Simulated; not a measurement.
# CH5FOSn (SMILES FC[O][SnH3]) at PBE-QIDH/def2-SVP (core potential)

What is the energy change on altering one bond length of CH5FOSn at PBE-QIDH/def2-SVP (core potential)? 

Program for the calculation: unnamed code.

117 further runs of the same task are left out: 117 set aside as unsound or not needed. Runs told in other sessions of the task aren't counted.

## Step 1: Starting point

The species is CH5FOSn (9 atoms), meant as a singlet with charge 0. As SMILES, `FC[O][SnH3]`. The coordinates come from a PBE0-D4/def2-TZVP relaxation. This is one conformer, not always the lowest.

Bond lengths: F1–C2 1.398 Å, C2–O3 1.354 Å, O3–Sn4 1.991 Å, C2–H5 1.100 Å, C2–H6 1.095 Å, Sn4–H7 1.705 Å, Sn4–H8 1.700 Å, Sn4–H9 1.699 Å. Some angles: F1–C2–O3 110.7°, C2–O3–Sn4 118.4°, F1–C2–H5 105.2°, F1–C2–H6 106.7°, O3–C2–H5 113.4°, O3–C2–H6 109.7°, O3–Sn4–H7 106.3°, O3–Sn4–H8 101.6°, O3–Sn4–H9 108.3°, H5–C2–H6 110.9°.

## Step 2: The energy at PBE-QIDH/def2-SVP (core potential)

input.yaml reads:

```yaml
crystal:
  periodic: [false, false, false]
  atoms:
    - {symbol: F, position_ang: [-0.596800, 1.754200, 0.031500]}
    - {symbol: C, position_ang: [-1.291500, 0.566100, 0.277800]}
    - {symbol: O, position_ang: [-0.736000, -0.463400, -0.405000]}
    - {symbol: Sn, position_ang: [1.239300, -0.701500, -0.319700]}
    - {symbol: H, position_ang: [-1.258800, 0.434000, 1.369300]}
    - {symbol: H, position_ang: [-2.319100, 0.724600, -0.066100]}
    - {symbol: H, position_ang: [1.690100, -0.390300, 1.294800]}
    - {symbol: H, position_ang: [1.407800, -2.333100, -0.765300]}
    - {symbol: H, position_ang: [1.953500, 0.363100, -1.434400]}
basis:
  gaussian: {orbitals: def2-SVP}
hamiltonian: {xc: {name: PBE-QIDH}}
correlation: {frozen_orbitals: {C: 1, F: 1, H: 0, O: 1, Sn: 4}}
accuracy: high
output: {orbitals: {seedname: orbitals}}
```

Run with:

```sh
dft run input.yaml --threads 1 --pin off --max-ram 3480MiB --events-out events.jsonl --progress --plain --runs-dir runs
```

Standard output:

```text
Warning: RAYON_NUM_THREADS=1 ignored (pool sized by the plan → 1); use --threads N
Functional definition: PBE-QIDH
  name "PBE-QIDH"
  parameter a = 3^(-1/3)
  parameter c = 1/3
  exchange = (1 - a)*pbe_x + a*exact_x
  correlation = (1 - c)*pbe_c + c*(mp2_os + mp2_ss)
2278 factors; integrals over basis functions are off by at most 3.5e-9 eV
mean field evaluation 1: about -11683.9886 eV, gradient 3.6e1 eV
mean field evaluation 2: about -11684.0827 eV, gradient 3.6e1 eV
mean field evaluation 4: about -11686.4988 eV, gradient 3.2e0 eV
mean field evaluation 8: about -11686.5255 eV, gradient 2.7e-1 eV
mean field evaluation 16: about -11686.5257 eV, gradient 5.3e-5 eV
mean field -11686.52565119 eV, -429.4718962698 hartree, gradient 6.3e-8 eV, S^2 0.000000; 0 other end points of the search recorded, 0 dependent functions left out
7 core orbitals not correlated: weight in the atoms' cores, before any rotation towards them, 1.000 or more for the frozen orbitals, at most 0.000 for the correlated occupied ones
reference -11686.52565236 eV, -429.4718963128 hartree; 18, 18 occupied and 68, 68 virtual orbitals, 2278 factors
second order -19.23071210 eV of doubles, -0.00000000 eV of singles
Total energy: -11692.93588973 eV, -429.7074681910 hartree
```

It took 15 s on 1 thread of Arm Neoverse V1, shared host; peak memory 0.35 GiB.

## Step 3: The distorted shape, same level

run.yaml reads:

```yaml
crystal:
  periodic: [false, false, false]
  atoms:
    - {symbol: F, position_ang: [-1.453832, 0.476691, 1.369128]}
    - {symbol: C, position_ang: [-2.148532, -0.711409, 1.615428]}
    - {symbol: O, position_ang: [-1.593032, -1.740909, 0.932628]}
    - {symbol: Sn, position_ang: [0.382268, -1.979009, 1.017928]}
    - {symbol: H, position_ang: [-2.115832, -0.843509, 2.706928]}
    - {symbol: H, position_ang: [-3.176132, -0.552909, 1.271528]}
    - {symbol: H, position_ang: [0.833068, -1.667809, 2.632428]}
    - {symbol: H, position_ang: [0.550768, -3.610609, 0.572328]}
    - {symbol: H, position_ang: [1.953500, 0.363100, -1.434400]}
basis:
  gaussian: {orbitals: def2-SVP}
hamiltonian: {xc: {name: PBE-QIDH}}
correlation: {frozen_orbitals: {C: 1, F: 1, H: 0, O: 1, Sn: 4}}
accuracy: high
output: {orbitals: {seedname: orbitals}}
```

Run with:

```sh
dft run run.yaml --threads 1 --pin off --max-ram 3480MiB --events-out events.jsonl --progress --plain --runs-dir runs
```

Standard output:

```text
Warning: RAYON_NUM_THREADS=1 ignored (pool sized by the plan → 1); use --threads N
Functional definition: PBE-QIDH
  name "PBE-QIDH"
  parameter a = 3^(-1/3)
  parameter c = 1/3
  exchange = (1 - a)*pbe_x + a*exact_x
  correlation = (1 - c)*pbe_c + c*(mp2_os + mp2_ss)
2232 factors; integrals over basis functions are off by at most 7.2e-9 eV
mean field evaluation 1: about -11677.8275 eV, gradient 3.7e1 eV
mean field evaluation 2: about -11677.9158 eV, gradient 3.8e1 eV
mean field evaluation 4: about -11681.3210 eV, gradient 5.7e0 eV
mean field evaluation 8: about -11681.5153 eV, gradient 7.3e-1 eV
mean field evaluation 16: about -11681.5175 eV, gradient 1.9e-4 eV
mean field -11681.51745082 eV, -429.2878483005 hartree, gradient 6.4e-8 eV, S^2 0.000000; 0 other end points of the search recorded, 0 dependent functions left out; unrestricted orbitals would lower it
7 core orbitals not correlated: weight in the atoms' cores, before any rotation towards them, 1.000 or more for the frozen orbitals, at most 0.000 for the correlated occupied ones
reference -11681.51745209 eV, -429.2878483473 hartree; 18, 18 occupied and 68, 68 virtual orbitals, 2232 factors
second order -20.64685352 eV of doubles, -0.00000000 eV of singles
Total energy: -11688.39973659 eV, -429.5407676379 hartree
```

Wall time 14 s (1 thread of Arm Neoverse V1, shared host); peak memory 0.34 GiB.

## Step 4: Summary of results

At PBE-QIDH/def2-SVP (core potential), 7 core orbitals frozen:

```
                                                          quantity          value
                                         first shape: total energy  -429.70747 Eh
                    first shape: HOMO energy (SCF part's orbitals)      -10.45 eV
                    first shape: LUMO energy (SCF part's orbitals)        1.41 eV
                  first shape: HOMO–LUMO gap (SCF part's orbitals)       11.86 eV
                                     distorted shape: total energy  -429.54077 Eh
                distorted shape: HOMO energy (SCF part's orbitals)       -7.32 eV
                distorted shape: LUMO energy (SCF part's orbitals)       -3.05 eV
              distorted shape: HOMO–LUMO gap (SCF part's orbitals)        4.27 eV
energy change with the Sn4–H9 bond stretched from 1.699 to 3.737 Å       4.536 eV
```

With the Sn4–H9 bond stretched from 1.699 to 3.737 Å the energy rises by 4.54 eV (105 kcal/mol). The first shape isn't relaxed at this level, so the change isn't measured from a minimum. A restricted reference can't describe the breaking bond well at this length. The restricted solution (distorted shape) is unstable to spin breaking: an unrestricted one lies lower.
